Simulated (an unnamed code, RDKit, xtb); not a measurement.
# Isomers of C5H9OS+, a sample narrowed down

Which of a sample of isomers of C5H9OS+ (charge +1) is the most stable in the gas at 298.15 K, and what are its properties? The sample is small against all isomers, and the most stable one of this formula need not be in it.

The funnel: GFN2-xTB relaxations, single points with a density functional, relaxations at PBE-D3(BJ)/def2-SVP, harmonic vibrations (at GFN2-xTB), and a last energy at a higher level. All values are calculated.

1 further run of the same task is left out (set aside as unsound or not needed).

### 1 Drawing up candidates

Isomers were taken from a list of plausible structures; this is a sample, not all of them. That gives 6 candidates.

```csv
label,SMILES,spin
c405,CS[C@H](C)CC#[O+],singlet
c412,CC(C)SCC#[O+],singlet
c600,C[CH+]/C=C/[S@](C)=O,singlet
c668,CCCSCC#[O+],singlet
c773,CSCCCC#[O+],singlet
c855,C[S+](C)/C=C\C=O,singlet
```

Candidates are built by distance geometry, with a force field where one applies, in up to four conformers (letters a to d).

### 2 Cheap relaxation of all starts

All 22 starts are relaxed the same way. One of them, c405d (taken from a list of plausible isomers, embedded by distance geometry and UFF), in full:

Contents of start.xyz:

```xyz
16
c405d
C     -0.892692     2.555435    -0.742091
C      0.734873     0.579483     0.134728
C      0.344774     0.491085     1.609803
C      2.006615    -0.159201    -0.156690
C      3.173726     0.384443     0.581099
O      4.036500     0.860677     1.132461
S      0.867264     2.343214    -0.388831
H     -1.526776     2.362934     0.075976
H     -1.042594     3.605038    -1.136165
H     -1.170645     1.873684    -1.603676
H     -0.057587     0.031827    -0.445650
H      0.315874    -0.599051     1.956048
H     -0.679086     0.897577     1.798216
H      1.050934     1.047854     2.287760
H      2.237561    -0.101221    -1.231236
H      1.879396    -1.266828     0.123519
```

Run with:

```console
$ xtb start.xyz --gfn 2 --opt --chrg 1
```

Log, shortened:

```text
* xtb version 6.7.1
[...]
          :  # basis functions                  43          :
[...]
          :  # electrons                        40          :
[...]
          :  Hamiltonian                  GFN2-xTB          :
[...]
          :  net charge                          1          :
          :  unpaired electrons                  0          :
[...]
   *** convergence criteria satisfied after 19 iterations ***
[...]
   *** GEOMETRY OPTIMIZATION CONVERGED AFTER 59 ITERATIONS ***
[...]
   *** convergence criteria satisfied after 3 iterations ***
[...]
         ::                     SUMMARY                     ::
         :::::::::::::::::::::::::::::::::::::::::::::::::::::
         :: total energy             -22.137797840893 Eh    ::
         :: gradient norm              0.000929633459 Eh/a0 ::
         :: HOMO-LUMO gap              3.579772459373 eV    ::
         ::.................................................::
         :: SCC energy               -22.408279807395 Eh    ::
         :: -> isotropic ES            0.106990443788 Eh    ::
         :: -> anisotropic ES         -0.007074129330 Eh    ::
         :: -> anisotropic XC          0.011443473579 Eh    ::
         :: -> dispersion             -0.010672493428 Eh    ::
         :: repulsion energy           0.270481966502 Eh    ::
         :: add. restraining           0.000000000000 Eh    ::
         :: total charge               1.000000000000 e     ::
         :::::::::::::::::::::::::::::::::::::::::::::::::::::
[...]
        20        2.0000           -0.6011249             -16.3574 (HOMO)
        21                         -0.4695707             -12.7777 (LUMO)
[...]
     #   Z          covCN         q      C6AA      α(0)
     1   6          3.745    -0.116    22.788     6.810
     2   6          3.891    -0.008    20.665     6.462
     3   6          3.761    -0.135    23.149     6.859
     4   6          4.037    -0.104    22.388     6.721
     5   6          2.826     0.257    22.683     7.804
     6   8          0.857    -0.154    17.341     5.583
     7  16          3.115     0.248   131.340    19.289
     8   1          0.925     0.103     1.757     2.073
     9   1          0.925     0.124     1.581     1.966
    10   1          0.925     0.124     1.585     1.968
    11   1          0.925     0.107     1.721     2.051
    12   1          0.925     0.104     1.753     2.070
    13   1          0.925     0.087     1.906     2.159
    14   1          0.925     0.076     2.021     2.223
[...]
     #   Z sym  total        # sym  WBO       # sym  WBO       # sym  WBO
 ---------------------------------------------------------------------------
     1   6      3.936 --     7      0.998     8      0.971    10      0.961
                             9      0.959
     2   6      3.949 --     3      1.033     4      0.995    11      0.957
                             7      0.919
     3   6      3.976 --     2      1.033    14      0.977    13      0.974
                            12      0.955
     4   6      3.977 --     5      1.038     2      0.995    15      0.916
                            16      0.915
     5   6      3.906 --     6      2.086     4      1.038     7      0.712
     6   8      2.403 --     5      2.086     7      0.179
     7  16      2.944 --     1      0.998     2      0.919     5      0.712
                             6      0.179
     8   1      0.989 --     1      0.971
[...]
molecular dipole:
                 x           y           z       tot (Debye)
 q only:        1.115       1.709       0.078
   full:        1.169       1.722       0.145       5.302
molecular quadrupole (traceless):
[...]
          | TOTAL ENERGY              -22.137797840893 Eh   |
          | GRADIENT NORM               0.000929633459 Eh/α |
          | HOMO-LUMO GAP               3.579772459373 eV   |
           -------------------------------------------------
[...]
```

### 3 Distinct minima at GFN2-xTB

22 of the 22 relaxations converged; 3 ended on a minimum already found. 19 distinct structures remain:

```csv
label,start,SMILES after,spin,energy (kcal/mol),note
c405d,drawn,C[C@@H]1CC(=O)[S@+]1C,singlet,0.0,bonds changed
c773d,drawn,CSCCCC#[O+],singlet,12.7,
c412b,drawn,CC(C)[S@@+]1CC1=O,singlet,14.2,bonds changed
c412d,drawn,CC(C)[S@+]1CC1=O,singlet,14.3,bonds changed
c668d,drawn,CCC[S@@+]1CC1=O,singlet,16.4,bonds changed
c405a,drawn,CS[C@H](C)CC#[O+],singlet,16.9,
c668c,drawn,CCC[S@+]1CC1=O,singlet,17.1,bonds changed
c668b,drawn,CCC[S@@+]1CC1=O,singlet,17.5,bonds changed
c405c,drawn,CS[C@H](C)CC#[O+],singlet,17.8,
c668a,drawn,CCC[S@@+]1CC1=O,singlet,18.2,bonds changed
c773a,drawn,CSCCCC#[O+],singlet,18.4,
c773c,drawn,CSCCCC#[O+],singlet,19.5,
c773b,drawn,CSCCCC#[O+],singlet,19.6,
c855a,drawn,C[S+](C)/C=C\C=O,singlet,31.0,
c855b,drawn,C[S+](C)/C=C\C=O,singlet,36.3,
c600a,drawn,C[CH+]/C=C/[S@](C)=O,singlet,41.0,
c600c,drawn,C[CH+]/C=C/[S@](C)=O,singlet,43.4,
c600b,drawn,C[CH+]/C=C/[S@](C)=O,singlet,43.9,
c600d,drawn,C[CH+]/C=C/[S@](C)=O,singlet,45.8,
```

### 4 Single points on the low minima

A choice of the minima (the low ones first, few conformers of a pattern, up to a cap) and the lowest that fell apart get a single point at r2SCAN-D4/def2-SVP on the tight-binding geometry, and one at HF/STO-3G for comparison. The lowest singlets are also tried as triplets at the same geometry (label ending in t). Within 30 kcal/mol but not screened, among others: c668a, c773c, c773b. The first, c405d:

Contents of input.yaml:

```yaml
crystal:
  periodic: [false, false, false]
  atoms:
    - {symbol: C, position_ang: [-0.044187, 2.775841, -0.095958]}
    - {symbol: C, position_ang: [0.566680, -0.084283, -0.029658]}
    - {symbol: C, position_ang: [-0.367503, -0.080472, 1.150530]}
    - {symbol: C, position_ang: [2.060868, 0.099388, 0.269754]}
    - {symbol: C, position_ang: [2.335557, 1.287800, -0.555947]}
    - {symbol: O, position_ang: [3.175045, 2.038592, -0.832376]}
    - {symbol: S, position_ang: [0.467668, 1.411013, -1.170424]}
    - {symbol: H, position_ang: [0.554955, 2.826278, 0.806521]}
    - {symbol: H, position_ang: [0.085584, 3.685471, -0.677699]}
    - {symbol: H, position_ang: [-1.096309, 2.647282, 0.139783]}
    - {symbol: H, position_ang: [0.369369, -0.943385, -0.671183]}
    - {symbol: H, position_ang: [-0.208076, -0.994893, 1.719956]}
    - {symbol: H, position_ang: [-1.405274, -0.073846, 0.827788]}
    - {symbol: H, position_ang: [-0.194658, 0.760545, 1.816144]}
    - {symbol: H, position_ang: [2.693725, -0.742717, -0.025550]}
    - {symbol: H, position_ang: [2.284693, 0.294335, 1.323590]}
basis:
  gaussian:
    orbitals: def2-SVP
total_charge: 1
hamiltonian:
  xc: {name: r2SCAN}
  dispersion: d4
scf:
  lower_state_search: off
```

Run with:

```console
$ dft run input.yaml --threads 4 --pin off --max-ram 7830MiB --events-out events.jsonl --progress --plain --runs-dir runs
```

Log, shortened:

```text
Warning: RAYON_NUM_THREADS=4 ignored (pool sized by the plan → 4); use --threads N
Functional definition: r2SCAN
  name "r2SCAN"
[...]
1660 factors; their error is unknown
[...]
mean field -18192.66578664 eV, -668.5681362271 hartree, gradient 4.6e-6 eV, S^2 0.000000; 0 other end points of the search recorded, 0 dependent functions left out
reference -18192.66579609 eV, -668.5681365746 hartree; 31, 31 occupied and 116, 116 virtual orbitals, 1660 factors
Total energy: -18192.76519352 eV, -668.5717893628 hartree
Checks for a lower state left out: stability, starts, cluster_reference, orbital_swaps, neighbouring_geometries, increment
```

It took 1.9 s on 4 threads of Arm Neoverse V2, shared host; peak memory 0.2 GiB.

Relative energies in kcal/mol, each column from its lowest structure that stays in one piece:

```csv
label,SMILES,spin,GFN2-xTB,HF/STO-3G,r2SCAN-D4/def2-SVP
c405d,C[C@@H]1CC(=O)[S@+]1C,singlet,0.0,0.0,0.0
c773d,CSCCCC#[O+],singlet,12.7,30.7,7.8
c405a,CS[C@H](C)CC#[O+],singlet,16.9,28.2,11.4
c405c,CS[C@H](C)CC#[O+],singlet,17.8,28.6,11.8
c773a,CSCCCC#[O+],singlet,18.4,28.6,13.3
c412b,CC(C)[S@@+]1CC1=O,singlet,14.2,31.1,16.8
c412d,CC(C)[S@+]1CC1=O,singlet,14.3,31.6,17.0
c668d,CCC[S@@+]1CC1=O,singlet,16.4,32.5,19.3
c668b,CCC[S@@+]1CC1=O,singlet,17.5,32.4,20.5
c668c,CCC[S@+]1CC1=O,singlet,17.1,32.9,20.6
c405at,CS[C@H](C)CC#[O+],triplet,–,–,81.8
c405dt,C[C@@H]1CC(=O)[S@+]1C,triplet,–,–,94.6
c773dt,CSCCCC#[O+],triplet,–,–,95.2
```

### 5 Relaxing the best candidates

6 candidates are relaxed at PBE-D3(BJ)/def2-SVP (chosen among the lowest in one piece, one conformer a pattern). The first, c405d:

Edit input.yaml of step 4 so:

```diff
@@ -20,9 +20,6 @@
 basis:
-  gaussian:
-    orbitals: def2-SVP
+  gaussian: {orbitals: def2-SVP}
 total_charge: 1
-hamiltonian:
-  xc: {name: r2SCAN}
-  dispersion: d4
-scf:
-  lower_state_search: off
+hamiltonian: {xc: pbe, dispersion: d3bj}
+scf: {lower_state_search: off}
+relax: {f_tol: 0.006}
```

Run with:

```console
$ dft run input.yaml --threads 4 --pin off --max-ram 7830MiB --events-out events.jsonl --progress --plain --runs-dir runs
```

Log, shortened:

```text
Warning: RAYON_NUM_THREADS=4 ignored (pool sized by the plan → 4); use --threads N
[...]
Functional definition: PBE
  name "PBE"
[...]
1660 factors; their error is unknown
[...]
mean field -18183.84139911 eV, -668.2438459669 hartree, gradient 4.0e-6 eV, S^2 0.000000; 0 other end points of the search recorded, 0 dependent functions left out
[...]
reference -18183.84143550 eV, -668.2438473042 hartree; 31, 31 occupied and 116, 116 virtual orbitals, 1660 factors
relax step   1: F+E_penalty+E_count = -18184.28505181 eV  Δ(F+E_penalty+E_count) = +0.000e0 eV  max|allowed force component| = 1.398e0 eV/Å  Δτ_max = 0.0000 Å  (21 SCF iters, accepted)
[...]
relax step   6: F+E_penalty+E_count = -18184.42970298 eV  Δ(F+E_penalty+E_count) = -3.346e-4 eV  max|allowed force component| = 2.556e-2 eV/Å  Δτ_max = 0.0161 Å  (23 SCF iters, accepted)
[...]
Atom 7 at     0.570927     2.869903     0.855473 Å, force     0.000330     0.000072     0.000556 eV/Å
Atom 8 at     0.089705     3.744300    -0.662805 Å, force     0.000293     0.000135    -0.000668 eV/Å
Atom 9 at    -1.124889     2.722892     0.197791 Å, force    -0.000629     0.000042     0.000252 eV/Å
Atom 10 at     0.414077    -0.894155    -0.732398 Å, force    -0.000186     0.000394    -0.000542 eV/Å
Atom 11 at    -0.184895    -1.076451     1.705841 Å, force    -0.000161    -0.000053     0.000214 eV/Å
Atom 12 at    -1.452743    -0.214845     0.792686 Å, force     0.000125    -0.000028    -0.000067 eV/Å
Atom 13 at    -0.304806     0.701586     1.842345 Å, force     0.000044     0.000079    -0.000073 eV/Å
Atom 14 at     2.721957    -0.752021     0.146968 Å, force     0.000300    -0.000863     0.000245 eV/Å
Atom 15 at     2.254244     0.493221     1.335537 Å, force     0.000445     0.000520     0.000272 eV/Å
Dipole moment:    -0.245669    -0.165330     0.393993 e Å
Checks for a lower state left out: stability, starts, cluster_reference, orbital_swaps, neighbouring_geometries, increment
```

Wall time 25 s (4 threads of Arm Neoverse V2, shared host); peak memory 0.2 GiB.

Energy change by step (eV): 0.0000, -0.1212, -0.1401, -0.1375, -0.1443, -0.1447, -0.1448, -0.1450, -0.1451, -0.1454, -0.1457, -0.1460, -0.1463, -0.1466, -0.1469, -0.1470, -0.1471, -0.1471, -0.1471, -0.1471.

After the run. Bond lengths: C2–C3 1.513 Å, C2–C4 1.547 Å, C4–C5 1.496 Å, C5–O6 1.168 Å, C1–S7 1.821 Å, C2–S7 1.888 Å, C5–S7 2.089 Å, C1–H8 1.106 Å, C1–H9 1.108 Å, C1–H10 1.107 Å, C2–H11 1.109 Å, C3–H12 1.110 Å, C3–H13 1.107 Å, C3–H14 1.108 Å, C4–H15 1.112 Å, C4–H16 1.114 Å. Some angles: C3–C2–C4 118.0°, C3–C2–S7 116.8°, C4–C2–S7 96.5°, C2–C4–C5 100.6°, C4–C5–O6 142.2°, C4–C5–S7 90.2°, O6–C5–S7 127.6°, C1–S7–C2 105.3°, C1–S7–C5 99.5°, C2–S7–C5 72.0°.

### 6 After refinement

```csv
label,spin,r2SCAN-D4/def2-SVP (kcal/mol),"PBE-D3(BJ)/def2-SVP, relaxed (kcal/mol)",time,note
c405d,singlet,0.0,0.0,25 s,
c773d,singlet,7.8,8.4,11 s,
c405a,singlet,11.4,12.7,14 s,
c412d,singlet,17.0,14.0,22 s,rearranged to CC(C)SCC#[O+]
c412b,singlet,16.8,14.3,24 s,rearranged to CC(C)SCC#[O+]
c668d,singlet,19.3,15.9,18 s,rearranged to CCCSCC#[O+]
```

c405d: Bond lengths: C2–C3 1.513 Å, C2–C4 1.547 Å, C4–C5 1.496 Å, C5–O6 1.168 Å, C1–S7 1.821 Å, C2–S7 1.888 Å, C5–S7 2.089 Å, C1–H8 1.106 Å, C1–H9 1.108 Å, C1–H10 1.107 Å, C2–H11 1.109 Å, C3–H12 1.110 Å, C3–H13 1.107 Å, C3–H14 1.108 Å, C4–H15 1.112 Å, C4–H16 1.114 Å. Some angles: C3–C2–C4 118.0°, C3–C2–S7 116.8°, C4–C2–S7 96.5°, C2–C4–C5 100.6°, C4–C5–O6 142.2°, C4–C5–S7 90.2°, O6–C5–S7 127.6°, C1–S7–C2 105.3°, C1–S7–C5 99.5°, C2–S7–C5 72.0°.

c773d: Bond lengths: C2–C3 1.538 Å, C3–C4 1.557 Å, C4–C5 1.396 Å, C5–O6 1.146 Å, C1–S7 1.820 Å, C2–S7 1.837 Å, C1–H8 1.107 Å, C1–H9 1.107 Å, C1–H10 1.107 Å, C2–H11 1.109 Å, C2–H12 1.108 Å, C3–H13 1.109 Å, C3–H14 1.108 Å, C4–H15 1.115 Å, C4–H16 1.187 Å. Some angles: C2–C3–C4 107.1°, C3–C2–S7 109.6°, C3–C4–C5 117.1°, C4–C5–O6 176.6°, C1–S7–C2 102.3°, C2–C3–H13 110.3°, C2–C3–H14 111.1°, C4–C3–H13 109.3°, C4–C3–H14 111.3°, C3–C2–H11 111.3°.

c405a: Bond lengths: C2–C3 1.525 Å, C2–C4 1.621 Å, C4–C5 1.420 Å, C5–O6 1.143 Å, C1–S7 1.815 Å, C2–S7 1.803 Å, C1–H8 1.111 Å, C1–H9 1.107 Å, C1–H10 1.107 Å, C2–H11 1.110 Å, C3–H12 1.107 Å, C3–H13 1.109 Å, C3–H14 1.109 Å, C4–H15 1.114 Å, C4–H16 1.116 Å. Some angles: C3–C2–C4 111.6°, C3–C2–S7 110.1°, C4–C2–S7 107.2°, C2–C4–C5 112.1°, C4–C5–O6 169.9°, C1–S7–C2 101.8°, C2–C3–H12 109.5°, C2–C3–H13 111.7°, C2–C3–H14 111.8°, C3–C2–H11 111.6°.

c412d: Bond lengths: C1–C2 1.523 Å, C2–C3 1.531 Å, C4–C5 1.429 Å, C5–O6 1.142 Å, C2–S7 1.864 Å, C4–S7 1.847 Å, C1–H8 1.108 Å, C1–H9 1.111 Å, C1–H10 1.109 Å, C2–H11 1.112 Å, C3–H12 1.109 Å, C3–H13 1.108 Å, C3–H14 1.109 Å, C4–H15 1.114 Å, C4–H16 1.116 Å. Some angles: C1–C2–C3 113.6°, C1–C2–S7 113.1°, C3–C2–S7 103.8°, C4–C5–O6 175.8°, C5–C4–S7 101.2°, C2–S7–C4 101.7°, C1–C2–H11 111.0°, C3–C2–H11 109.9°, S7–C2–H11 104.9°, C2–C1–H8 111.6°.

### 7 Are they minima? Harmonic frequencies

The lowest few in one piece go on as finalists (c412d, c412b, c668d drop out). In this search the thermal terms come from GFN2-xTB at its own nearest minimum. The first, c405d:

Contents of start.xyz:

```xyz
16
c405d
C     -0.052746     2.828512    -0.056499
C      0.563837    -0.055484    -0.021725
C     -0.403344    -0.148149     1.138374
C      2.066084     0.133230     0.297729
C      2.411280     1.242213    -0.645245
O      3.314419     1.866445    -1.044801
S      0.395029     1.445751    -1.154000
H      0.570927     2.869903     0.855473
H      0.089705     3.744300    -0.662805
H     -1.124889     2.722892     0.197791
H      0.414077    -0.894155    -0.732398
H     -0.184895    -1.076451     1.705841
H     -1.452743    -0.214845     0.792686
H     -0.304806     0.701586     1.842345
H      2.721957    -0.752021     0.146968
H      2.254244     0.493221     1.335537
```

Run with:

```console
$ xtb start.xyz --gfn 2 --ohess tight --chrg 1
```

Log, shortened:

```text
* xtb version 6.7.1
[...]
          :  # basis functions                  43          :
[...]
          :  # electrons                        40          :
[...]
          :  Hamiltonian                  GFN2-xTB          :
[...]
          :  net charge                          1          :
          :  unpaired electrons                  0          :
[...]
   *** convergence criteria satisfied after 11 iterations ***
[...]
   *** GEOMETRY OPTIMIZATION CONVERGED AFTER 15 ITERATIONS ***
[...]
   *** convergence criteria satisfied after 3 iterations ***
[...]
         ::                     SUMMARY                     ::
         :::::::::::::::::::::::::::::::::::::::::::::::::::::
         :: total energy             -22.137803211197 Eh    ::
         :: gradient norm              0.000167375945 Eh/a0 ::
         :: HOMO-LUMO gap              3.575634764963 eV    ::
         ::.................................................::
         :: SCC energy               -22.407986527891 Eh    ::
         :: -> isotropic ES            0.106966663343 Eh    ::
         :: -> anisotropic ES         -0.007083969467 Eh    ::
         :: -> anisotropic XC          0.011458608026 Eh    ::
         :: -> dispersion             -0.010668629942 Eh    ::
         :: repulsion energy           0.270183316694 Eh    ::
         :: add. restraining           0.000000000000 Eh    ::
         :: total charge               1.000000000000 e     ::
         :::::::::::::::::::::::::::::::::::::::::::::::::::::
[...]
        20        2.0000           -0.6011326             -16.3577 (HOMO)
        21                         -0.4697305             -12.7820 (LUMO)
[...]
molecular dipole:
                 x           y           z       tot (Debye)
 q only:        1.118       1.721       0.094
   full:        1.172       1.735       0.162       5.337
molecular quadrupole (traceless):
[...]
          | TOTAL ENERGY              -22.137803211199 Eh   |
          | TOTAL ENTHALPY            -22.000073196106 Eh   |
          | TOTAL FREE ENERGY         -22.042590314034 Eh   |
          | GRADIENT NORM               0.000167206947 Eh/α |
[...]
```

### 8 Thermal terms of the finalists

As xtb prints them, at 298.15 K, with its own treatment of low modes:

```csv
label,SMILES,spin,lowest mode (cm⁻¹),zero-point (kcal/mol),G − E (kcal/mol)
c405d,C[C@@H]1CC(=O)[S@+]1C,singlet,51,80.5,59.7
c773d,CSCCCC#[O+],singlet,58,79.3,58.0
c405a,CS[C@H](C)CC#[O+],singlet,43,79.3,57.6
```

### 9 The final energy

Single points at CCSD(T)/def2-SVP + MP2/def2-TZVPP - MP2/def2-SVP on the refined geometries decide the order.

c405d, CCSD(T)/def2-SVP:

Contents of input.yaml:

```yaml
crystal:
  periodic: [false, false, false]
  atoms:
    - {symbol: C, position_ang: [-0.052746, 2.828512, -0.056499]}
    - {symbol: C, position_ang: [0.563837, -0.055484, -0.021725]}
    - {symbol: C, position_ang: [-0.403344, -0.148149, 1.138374]}
    - {symbol: C, position_ang: [2.066084, 0.133230, 0.297729]}
    - {symbol: C, position_ang: [2.411280, 1.242213, -0.645245]}
    - {symbol: O, position_ang: [3.314419, 1.866445, -1.044801]}
    - {symbol: S, position_ang: [0.395029, 1.445751, -1.154000]}
    - {symbol: H, position_ang: [0.570927, 2.869903, 0.855473]}
    - {symbol: H, position_ang: [0.089705, 3.744300, -0.662805]}
    - {symbol: H, position_ang: [-1.124889, 2.722892, 0.197791]}
    - {symbol: H, position_ang: [0.414077, -0.894155, -0.732398]}
    - {symbol: H, position_ang: [-0.184895, -1.076451, 1.705841]}
    - {symbol: H, position_ang: [-1.452743, -0.214845, 0.792686]}
    - {symbol: H, position_ang: [-0.304806, 0.701586, 1.842345]}
    - {symbol: H, position_ang: [2.721957, -0.752021, 0.146968]}
    - {symbol: H, position_ang: [2.254244, 0.493221, 1.335537]}
basis:
  gaussian:
    orbitals: def2-SVP
total_charge: 1
correlation:
  method: ccsd_t
  frozen_orbitals: {C: 1, S: 5, O: 1, H: 0}
```

Run with:

```console
$ dft run input.yaml --threads 4 --pin off --max-ram 7830MiB --events-out events.jsonl --progress --plain --runs-dir runs
```

Log, shortened:

```text
Warning: RAYON_NUM_THREADS=4 ignored (pool sized by the plan → 4); use --threads N
Functional definition: HF
  name "HF"
[...]
1490 factors; integrals over basis functions are off by at most 1.1e-3 eV
[...]
mean field -18132.50756550 eV, -666.3573623772 hartree, gradient 7.2e-6 eV, S^2 0.000000; 0 other end points of the search recorded, 0 dependent functions left out
11 core orbitals not correlated: weight in the atoms' cores, before any rotation towards them, 1.000 or more for the frozen orbitals, at most 0.000 for the correlated occupied ones
reference -18132.50756550 eV, -666.3573623772 hartree; 20, 20 occupied and 116, 116 virtual orbitals, 1490 factors
second order -27.56998009 eV of doubles, -0.00000000 eV of singles
cycle   1  -28.17326489 eV  change   -6.0e-1 eV  update   1.4e-1
[...]
cycle  10  -29.23381872 eV  change    2.7e-5 eV  update   3.0e-5
perturbative correction -1.11783782 eV, -0.0410797821 hartree
Total energy: -18162.85922204 eV, -667.4727651819 hartree
```

Run time: 29 s. Hardware: 4 threads of Arm Neoverse V2, shared host; peak memory 1.3 GiB.

(Part 1 of 2 ends here.)
